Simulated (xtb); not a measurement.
# CH4OZn (SMILES C[O][ZnH]) at GFN0-xTB

Aim: the electronic atomisation energy of CH4OZn at GFN0-xTB, from 5 runs. 

The results are computed with xtb 6.7.1.

6 further runs of the same task are left out: 6 set aside as unsound or not needed.

## (1) The structure to begin with

CH4OZn: 7 atoms, total charge 0, spin state singlet. As SMILES, `C[O][ZnH]`. The shape is that of a PBE0-D4/def2-TZVP optimisation.

Bond lengths: C1–O2 1.396 Å, O2–Zn3 1.770 Å, C1–H4 1.096 Å, C1–H5 1.099 Å, C1–H6 1.099 Å, Zn3–H7 1.513 Å. Angles: C1–O2–Zn3 130.2°, O2–C1–H4 109.1°, O2–C1–H5 112.8°, O2–C1–H6 112.7°, O2–Zn3–H7 175.1°, H4–C1–H5 107.2°, H4–C1–H6 107.2°, H5–C1–H6 107.5°.

## (2) Energy and gradient at GFN0-xTB

Contents of .CHRG:

```
0
```

Contents of .UHF:

```
0
```

Contents of mol.xyz:

```xyz
7

C     -0.72530000     0.74260000    -0.15380000
O      0.03000000    -0.32290000    -0.64610000
Zn     1.24740000    -1.32680000     0.15480000
H     -1.37120000     1.12330000    -0.95370000
H     -0.10410000     1.58170000     0.18970000
H     -1.37830000     0.45070000     0.68060000
H      2.30160000    -2.24870000     0.72850000
```

Command:

```console
xtb mol.xyz --grad --json --gfn 0 -P 1 > mol.out
```

The log of the run:

```text
* xtb version 6.7.1
[...]
          :  # basis functions                  20          :
[...]
          :  # electrons                        16          :
[...]
 Zeroth order Hamiltonian       ...        0 min,  0.000 sec ( 13.669%)
[...]
         ::                     SUMMARY                     ::
         :::::::::::::::::::::::::::::::::::::::::::::::::::::
         :: total energy              -8.464270895835 Eh    ::
         :: gradient norm              0.026650740956 Eh/a0 ::
         :: HOMO-LUMO gap              5.595154857717 eV    ::
         ::.................................................::
         :: H0 energy                 -8.479279769767 Eh    ::
         :: repulsion energy           0.068748830264 Eh    ::
         :: electrostat energy        -0.040323905418 Eh    ::
         :: -> Gsolv                   0.000000000000 Eh    ::
         ::    -> Gsasa                0.000000000000 Eh    ::
         ::    -> Gshift               0.000000000000 Eh    ::
         :: dispersion energy         -0.001092947764 Eh    ::
         :: short-range corr.         -0.012323103150 Eh    ::
         :: add. restraining           0.000000000000 Eh    ::
         :: total charge              -0.000000000000 e     ::
         :::::::::::::::::::::::::::::::::::::::::::::::::::::
[...]
         8        2.0000           -0.4183076             -11.3827 (HOMO)
         9                         -0.2126894              -5.7876 (LUMO)
[...]
          | TOTAL ENERGY               -8.464270895835 Eh   |
          | GRADIENT NORM               0.026650740956 Eh/α |
          | HOMO-LUMO GAP               5.595154857717 eV   |
           -------------------------------------------------
[...]
```

Standard error:

```text
normal termination of xtb
```

Wall time 0.021 s (1 thread of Intel Xeon 6975P-C (Granite Rapids), shared host).

## (3) The C atom: a single-point energy at GFN0-xTB

Contents of mol.xyz:

```xyz
1
start
C      0.000000     0.000000     0.000000
```

Run the same way, it converges to -1.87986 Eh (log not shown).

## (4) The H atom: a single-point energy at GFN0-xTB

Contents of xcontrol:

```
$chrg 0
$spin 1
$end
```

Contents of coord:

```
$coord
      0.000000000000      0.000000000000      0.000000000000  h
$end
```

Run the same way, it converges to -0.43814 Eh (log not shown).

## (5) The O atom: the energy at GFN0-xTB

Contents of xtb.inp:

```
$chrg 0
$spin 2
$end
```

Contents of struc.tmol:

```
$coord
      0.000000000000      0.000000000000      0.000000000000  o
$end
```

Command:

```console
xtb struc.tmol --json --input xtb.inp --scc --gfn 0 > out.txt 2> xtb.err
```

The log of the run:

```text
* xtb version 6.7.1
[...]
          :  # basis functions                   4          :
[...]
          :  # electrons                         6          :
[...]
 Zeroth order Hamiltonian       ...        0 min,  0.000 sec ( 27.241%)
[...]
         ::                     SUMMARY                     ::
         :::::::::::::::::::::::::::::::::::::::::::::::::::::
         :: total energy              -3.060335726782 Eh    ::
         :: gradient norm              0.000000000000 Eh/a0 ::
         :: HOMO-LUMO gap              0.000000000000 eV    ::
         ::.................................................::
         :: H0 energy                 -3.060335726782 Eh    ::
         :: repulsion energy           0.000000000000 Eh    ::
         :: electrostat energy         0.000000000000 Eh    ::
         :: -> Gsolv                   0.000000000000 Eh    ::
         ::    -> Gsasa                0.000000000000 Eh    ::
         ::    -> Gshift               0.000000000000 Eh    ::
         :: dispersion energy          0.000000000000 Eh    ::
         :: short-range corr.          0.000000000000 Eh    ::
         :: add. restraining           0.000000000000 Eh    ::
         :: total charge               0.000000000000 e     ::
         :::::::::::::::::::::::::::::::::::::::::::::::::::::
[...]
         4        1.3333           -0.4351133             -11.8400 (HOMO)
      -------------------------------------------------------------
[...]
          | TOTAL ENERGY               -3.060335726782 Eh   |
          | GRADIENT NORM               0.000000000000 Eh/α |
          | HOMO-LUMO GAP              11.840036300000 eV   |
           -------------------------------------------------
[...]
```

Standard error:

```text
normal termination of xtb
```

Wall time 0.021 s (1 thread of Intel Xeon 6975P-C (Granite Rapids), shared host).

## (6) The Zn atom: the energy at GFN0-xTB

Contents of mol.xyz:

```xyz
1

Zn     0.00000     0.00000     0.00000
```

Run the same way, it converges to -0.81220 Eh (log not shown).

## (7) Outcome

At GFN0-xTB:

| quantity | value |
| --- | --- |
| molecule: total energy | -8.46427 Eh |
| molecule: dipole moment | 1.50 D |
| molecule: HOMO energy | -11.38 eV |
| molecule: LUMO energy | -5.79 eV |
| molecule: HOMO–LUMO gap | 5.60 eV |
| molecule: dispersion energy | -2.87 kJ/mol |
| molecule: largest force on an atom | 0.994 eV/Å |
| molecule: mean polarisability (D4 model) | 42.7 bohr³ |
| C atom: total energy | -1.87986 Eh |
| C atom: dipole moment | 0.00 D |
| C atom: HOMO energy (partly filled) | -9.80 eV |
| C atom: LUMO energy | -9.80 eV |
| C atom: mean polarisability (D4 model) | 12.3 bohr³ |
| H atom: total energy | -0.43814 Eh |
| H atom: dipole moment | 0.00 D |
| H atom: HOMO energy (partly filled) | -11.92 eV |
| H atom: mean polarisability (D4 model) | 5.0 bohr³ |
| O atom: total energy | -3.06034 Eh |
| O atom: dipole moment | 0.00 D |
| O atom: HOMO energy (partly filled) | -11.84 eV |
| O atom: mean polarisability (D4 model) | 5.2 bohr³ |
| Zn atom: total energy | -0.81220 Eh |
| Zn atom: dipole moment | 0.00 D |
| Zn atom: HOMO energy | -11.05 eV |
| Zn atom: LUMO energy | -2.78 eV |
| Zn atom: HOMO–LUMO gap | 8.27 eV |
| electronic atomisation energy | 26.104 eV |

What this shows: The method runs without spin polarisation, so open shells lack the exchange term that lowers high spin: such energies come out too high. The largest force (molecule) is 0.99 eV/Å: the shape isn't a stationary point for this species at this level. Taking the molecule apart into free atoms costs 26.10 eV (2519 kJ/mol), before zero-point energy and without spin-orbit coupling. Tight-binding and semi-empirical models aren't fitted to free atoms, so this value can be far from the true one.
